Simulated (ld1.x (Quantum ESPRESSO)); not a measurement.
**Pm: variants of one ultrasoft potential**

Aim: generate and test one potential in full, then change one design choice at a time and see what happens to hardness, ghosts and transferability.

Method: ld1.x (Quantum ESPRESSO) 7.5, BLYP, scalar-relativistic.

### Step 1. The design

Typed settings, in words:

```json
{
  "element": "promethium (Pm, Z = 61)",
  "type": "ultrasoft",
  "frozen core": "[Kr] 4d10 4f4",
  "valence charge": "11",
  "reference configuration": "5s2 5p6 5d2 6s1 6p0",
  "partial waves": "5s (bound): rcut 2.00, rcutus 2.15 bohr; 6s (bound): rcut 2.00, rcutus 2.15 bohr; 5p (bound): rcut 2.95, rcutus 3.55 bohr; 6p (bound, empty): rcut 2.95, rcutus 3.55 bohr; 5d (bound): rcut 3.15, rcutus 3.45 bohr; 5d channel at 0.75 Ry: rcut 3.15, rcutus 3.45 bohr; 5f channel at -0.15 Ry: rcut 2.60, rcutus 3.50 bohr",
  "local potential": "all-electron potential smoothed inside 1.95 bohr (lloc = -2)",
  "core correction": "a·sin(br)/r model core inside 1.20 bohr",
  "augmentation charge": "PSQ, inside the norm-conserving radii"
}
```

The nodes and maxima of the atom's own shells, from an earlier all-electron run, set the scale for the radii.

All-electron outer shells of the reference configuration (BLYP, scalar-relativistic, ld1.x):

| shell | level (eV) | outermost node (bohr) | outermost maximum (bohr) |
| --- | --- | --- | --- |
| 4d | -127.51 | 0.29 | 0.60 |
| 5s | -43.49 | 0.70 | 1.27 |
| 5p | -23.70 | 0.75 | 1.44 |
| 4f | -5.76 | – | 0.62 |
| 6s | -3.34 | 1.71 | 3.58 |
| 5d | -1.82 | 0.85 | 2.12 |
| 6p | -0.99 | 2.05 | 5.09 |

### Step 2. The first potential

Pm.in

```
 &input
   title='Pm', zed=61., rel=1, dft='BLYP', iswitch=3,
   config='[Xe] 4f4 5d2 5f-2 6s1 6p0',
   nld=4, rlderiv=3.85, eminld=-5.0, emaxld=5.0, deld=0.02
 /
 &inputp
   pseudotype=3, tm=.true., lloc=-2, rcloc=1.95,
   nlcc=.true., rcore=1.20,
   which_augfun='PSQ', rmatch_augfun_nc=.true.,
   file_pseudopw='Pm.UPF', file_wfcaegen='ae.wfc', file_wfcncgen='nc.wfc', file_beta='beta', file_chi='chi', file_wfcusgen='us.wfc'
 /
7
5S  1  0   2.00   0.00  2.00  2.15  0.0
6S  2  0   1.00   0.00  2.00  2.15  0.0
5P  2  1   6.00   0.00  2.95  3.55  0.0
6P  3  1   0.00   0.00  2.95  3.55  0.0
5D  3  2   2.00   0.00  3.15  3.45  0.0
5D  3  2   0.00   0.75  3.15  3.45  0.0
5F  4  3  -2.00  -0.15  2.60  3.50  0.0
 &test
   configts(1)='5s2 5p6 5d2 6s1 6p0'
 /
```

Started as:

```console
$ ld1.x < Pm.in > Pm.out
```

What the program wrote to Pm.out (without the banner and most projector matrices):

```text
     Program LD1 v.7.5

     !!!!!!!!!!!!!!!!!!! WARNING !!!!!!!!!!!!!!!!!!!!!!!
     Message from routine ld1_readin:
     US requires at least two energies per channel 5F
     !!!!!!!!!!!!!!!!!!!!!!!!!!!!!!!!!!!!!!!!!!!!!!!!!!!
     --------------------------- All-electron run ----------------------------

     Pm
     scalar relativistic calculation

     atomic number is 61.00
     dft =BLYP   lsd =0 sic =0 latt =0  beta=0.20 tr2=1.0E-14
     Exchange-correlation= BLYP
                           (   1   3   1   3   0   0   0)
     mesh =1259 r(mesh) = 100.89962 a.u. xmin = -7.00 dx = 0.01250
     1 Ry =  13.60569312 eV, c = 137.03599908

     n l     nl                  e(Ry)          e(Ha)          e(eV)
     1 0     1S 1( 2.00)     -3309.9824     -1654.9912    -45034.6045
     2 0     2S 1( 2.00)      -538.4675      -269.2338     -7326.2242
     2 1     2P 1( 6.00)      -480.9046      -240.4523     -6543.0409
     3 0     3S 1( 2.00)      -117.7491       -58.8745     -1602.0576
     3 1     3P 1( 6.00)       -99.6795       -49.8398     -1356.2087
     4 0     4S 1( 2.00)       -23.7038       -11.8519      -322.5071
     4 1     4P 1( 6.00)       -17.7632        -8.8816      -241.6803
     3 2     3D 1(10.00)       -74.9086       -37.4543     -1019.1829
     5 0     5S 1( 2.00)        -3.1963        -1.5982       -43.4884
     5 1     5P 1( 6.00)        -1.7418        -0.8709       -23.6983
     4 2     4D 1(10.00)        -9.3719        -4.6859      -127.5108
     4 3     4F 1( 4.00)        -0.4235        -0.2118        -5.7626
     5 2     5D 1( 2.00)        -0.1335        -0.0667        -1.8158
     6 0     6S 1( 1.00)        -0.2453        -0.1227        -3.3380
     6 1     6P 1( 0.00)        -0.0731        -0.0366        -0.9950

     final scf error:  5.2E-15 reached in  27 iterations

     Etot =  -20042.434301 Ry,  -10021.217150 Ha, -272691.210535 eV

     Ekin =   21379.729346 Ry,   10689.864673 Ha,  290886.036533 eV
     Encl =  -48713.527849 Ry,  -24356.763925 Ha, -662781.310856 eV
     Eh   =    7749.640190 Ry,    3874.820095 Ha,  105439.226239 eV
     Exc  =    -458.275987 Ry,    -229.137994 Ha,   -6235.162451 eV

     normalization and overlap integrals

     s(1S/1S) =  1.000000  <r> =   0.0232  <r2> =    0.0007  r(max) =   0.0148
     s(2S/2S) =  1.000000  <r> =   0.0990  <r2> =    0.0116  r(max) =   0.0843
     s(2P/2P) =  1.000000  <r> =   0.0871  <r2> =    0.0093  r(max) =   0.0673
     s(3S/3S) =  1.000000  <r> =   0.2606  <r2> =    0.0776  r(max) =   0.2379
     s(3P/3P) =  1.000000  <r> =   0.2588  <r2> =    0.0776  r(max) =   0.2350
     s(4S/4S) =  1.000000  <r> =   0.5919  <r2> =    0.3953  r(max) =   0.5497
     s(4P/4P) =  1.000000  <r> =   0.6263  <r2> =    0.4460  r(max) =   0.5779
     s(3D/3D) =  1.000000  <r> =   0.2363  <r2> =    0.0657  r(max) =   0.1924
     s(5S/5S) =  1.000000  <r> =   1.4193  <r2> =    2.2664  r(max) =   1.2701
     s(5P/5P) =  1.000000  <r> =   1.6615  <r2> =    3.1400  r(max) =   1.4393
     s(4D/4D) =  1.000000  <r> =   0.6848  <r2> =    0.5438  r(max) =   0.6000
     s(4F/4F) =  1.000000  <r> =   0.9669  <r2> =    1.2445  r(max) =   0.6229
     s(5D/5D) =  1.000000  <r> =   3.1343  <r2> =   12.3588  r(max) =   2.1204
     s(6S/6S) =  1.000000  <r> =   4.3160  <r2> =   21.2829  r(max) =   3.5845
     s(6P/6P) =  1.000000  <r> =   6.3735  <r2> =   47.4500  r(max) =   5.0867

     ------------------------ End of All-electron run ------------------------

     --------------------- Generating US pseudopotential ---------------------

      Generating local potential from pseudized AE potential:
      Matching radius rcloc =   1.9500
      Enforcing V''(0)=0 (lloc=-2)

      Local pseudo, rcloc= 1.943 Estimated cut-off energy=     8.50 Ry

      Computing core charge for nlcc:

       r > 1.21 : true rho core
       r < 1.21 : rho core = a sin(br)/r    a=   9.02  b=   2.23

      Integrated core pseudo-charge :   6.65
      Wfc-us  5S rcutus= 2.147  Estimated cut-off energy=    11.79 Ry
      Wfc-us  6S rcutus= 2.147  Estimated cut-off energy=    23.30 Ry
      Wfc-us  5P rcutus= 3.540  Estimated cut-off energy=     7.17 Ry
      Wfc-us  6P rcutus= 3.540  Estimated cut-off energy=    13.41 Ry
      Wfc-us  5D rcutus= 3.453  Estimated cut-off energy=     9.65 Ry
      Wfc-us  5D rcutus= 3.453  Estimated cut-off energy=    17.39 Ry
      Wfc-us  5F rcutus= 3.540  Estimated cut-off energy=    10.93 Ry

     Q pseudized with Bessel functions
     Expected ecutrho=      91.9809 due to l1=  0   l2=  2

     ------------------- End of pseudopotential generation -------------------

     [... the all-electron block is printed once more ...]


     Computing logarithmic derivative in   3.83971
     Message from routine run_pseudo:
     Warning: convergence not achieved
     Computing logarithmic derivative in   3.83971
     Computing the partial wave expansion
     R is outside the sphere for l=    0 j= 0.00
     R is outside the sphere for l=    0 j= 0.00
     R is outside the sphere for l=    1 j= 0.00
     R is outside the sphere for l=    1 j= 0.00
     R is outside the sphere for l=    2 j= 0.00
     R is outside the sphere for l=    2 j= 0.00
     R is outside the sphere for l=    3 j= 0.00

     ---------------------- Testing the pseudopotential ----------------------

     Pm
     scalar relativistic calculation

     atomic number is 61.00   valence charge is 11.00
     dft =BLYP   lsd =0 sic =0 latt =0  beta=0.20 tr2=1.0E-14
     mesh =1259 r(mesh) = 100.89962 xmin = -7.00 dx = 0.01250

     n l     nl             e AE (Ry)        e PS (Ry)    De AE-PS (Ry)
     1 0     5S   1( 2.00)       -3.19634       -3.19632       -0.00001
     2 1     5P   1( 6.00)       -1.74179       -1.74178       -0.00001
     3 2     5D   1( 2.00)       -0.13346       -0.13345       -0.00000
     2 0     6S   1( 1.00)       -0.24534       -0.24534       -0.00000
     3 1     6P   1( 0.00)       -0.07313       -0.07313        0.00000

     eps = 3.6E-12  iter =201

     Etot =  -20042.434301 Ry,  -10021.217150 Ha, -272691.210535 eV
     Etotps =   -81.509772 Ry,     -40.754886 Ha,   -1108.996945 eV

     Ekin =      10.475775 Ry,       5.237887 Ha,     142.530176 eV
     Encl =    -138.310193 Ry,     -69.155097 Ha,   -1881.806046 eV
     Ehrt =      56.710385 Ry,      28.355193 Ha,     771.584096 eV
     Ecxc =     -21.208640 Ry,     -10.604320 Ha,    -288.558243 eV
     (Ecc =      -9.083030 Ry,      -4.541515 Ha,    -123.580913 eV)
     Epseu=      10.822901 Ry,       5.411451 Ha,     147.253072 eV

     ---------------------- End of pseudopotential test ----------------------
```

Run time: 12 s. Hardware: 1 thread, shared host. This counts the later configuration tests of the new file too.

Partial waves on a coarse radial grid (AE all-electron, PS pseudo):

| r (bohr) | 6p AE | 6p PS | 5s AE | 5s PS |
| --- | --- | --- | --- | --- |
| 0.178 | 0.0665 | 0.0292 | 0.3514 | 0.3432 |
| 0.355 | -0.0507 | 0.1113 | -0.2960 | 0.6534 |
| 0.533 | -0.0948 | 0.2330 | -0.4815 | 0.9074 |
| 0.710 | -0.0145 | 0.3725 | 0.0354 | 1.0839 |
| 0.888 | 0.0833 | 0.5080 | 0.5744 | 1.1765 |
| 1.065 | 0.1476 | 0.6157 | 0.8895 | 1.1869 |
| 1.243 | 0.1713 | 0.6795 | 0.9950 | 1.1275 |
| 1.420 | 0.1617 | 0.6890 | 0.9624 | 1.0179 |
| 1.598 | 0.1292 | 0.6433 | 0.8573 | 0.8789 |
| 1.775 | 0.0834 | 0.5503 | 0.7261 | 0.7330 |
| 1.953 | 0.0306 | 0.4226 | 0.5937 | 0.5948 |
| 2.130 | -0.0238 | 0.2787 | 0.4745 | 0.4745 |
| 2.308 | -0.0775 | 0.1340 | 0.3723 | 0.3723 |
| 2.485 | -0.1281 | 0.0038 | 0.2888 | 0.2888 |
| 2.662 | -0.1749 | -0.1038 | 0.2218 | 0.2218 |
| 2.840 | -0.2176 | -0.1865 | 0.1689 | 0.1689 |
| 3.018 | -0.2558 | -0.2459 | 0.1278 | 0.1278 |
| 3.195 | -0.2893 | -0.2875 | 0.0964 | 0.0964 |
| 3.373 | -0.3186 | -0.3185 | 0.0723 | 0.0723 |
| 3.550 | -0.3437 | -0.3437 | 0.0542 | 0.0542 |
| 3.728 | -0.3651 | -0.3651 | 0.0404 | 0.0404 |
| 3.905 | -0.3827 | -0.3827 | 0.0301 | 0.0301 |
| 4.083 | -0.3972 | -0.3972 | 0.0223 | 0.0223 |
| 4.260 | -0.4086 | -0.4086 | 0.0166 | 0.0166 |
| 4.438 | -0.4174 | -0.4174 | 0.0123 | 0.0123 |
| 4.615 | -0.4235 | -0.4235 | 0.0091 | 0.0091 |

### Step 3. Configuration tests

Pm.test.in

```
 &input
   title='Pm', zed=61., rel=1, dft='BLYP', iswitch=2,
   config='[Xe] 4f4 5d2 5f-2 6s1 6p0'
 /
 &test
   file_pseudo='Pm.UPF', nconf=8,
   configts(1)='5s2 5p6 5d2 6s1 6p0',
   configts(2)='5s2 5p6 5d1 6s2 6p0',
   configts(3)='5s2 5p6 5d1 6s1 6p0',
   configts(4)='5s2 5p6 5d1 6s0 6p0',
   configts(5)='5s2 5p5 5d1 6s2 6p0',
   configts(6)='5s2 5p6 5d0 6s2 6p1',
   configts(7)='5s2 5p6 5d0 6s0 6p0',
   configts(8)='5s2 5p6 5d2 6s0 6p0'
 /
```

Started as:

```console
$ ld1.x < Pm.test.in > Pm.test.out
```

Pm.test.out, the pseudopotential blocks, each with the warnings that came before it:

```text
     Warning: convergence not achieved
     ---------------------- Testing the pseudopotential ----------------------

     Pm
     scalar relativistic calculation

     atomic number is 61.00   valence charge is 11.00
     dft =BLYP   lsd =0 sic =0 latt =0  beta=0.20 tr2=1.0E-14
     mesh =1259 r(mesh) = 100.89962 xmin = -7.00 dx = 0.01250

     n l     nl             e AE (Ry)        e PS (Ry)    De AE-PS (Ry)
     1 0     5S   1( 2.00)       -3.19634       -3.19632       -0.00001
     2 1     5P   1( 6.00)       -1.74179       -1.74178       -0.00001
     3 2     5D   1( 2.00)       -0.13346       -0.13345       -0.00000
     2 0     6S   1( 1.00)       -0.24534       -0.24534       -0.00000
     3 1     6P   1( 0.00)       -0.07313       -0.07313        0.00000

     eps = 1.1E-11  iter =201

     Etot =  -20042.434301 Ry,  -10021.217150 Ha, -272691.210535 eV
     Etotps =   -81.509772 Ry,     -40.754886 Ha,   -1108.996945 eV

     Ekin =      10.475775 Ry,       5.237887 Ha,     142.530176 eV
     Encl =    -138.310193 Ry,     -69.155097 Ha,   -1881.806046 eV
     Ehrt =      56.710385 Ry,      28.355193 Ha,     771.584096 eV
     Ecxc =     -21.208640 Ry,     -10.604320 Ha,    -288.558243 eV
     (Ecc =      -9.083030 Ry,      -4.541515 Ha,    -123.580913 eV)
     Epseu=      10.822901 Ry,       5.411451 Ha,     147.253072 eV

     ---------------------- End of pseudopotential test ----------------------
```

7 tests gave no usable energy difference (5s2 5p6 5d1 6s2 6p0; 5s2 5p6 5d1 6s1 6p0; 5s2 5p6 5d1 6s0 6p0; 5s2 5p5 5d1 6s2 6p0; others); the test run stopped with "negative norm?".

(Part 1 of 2 ends here.)
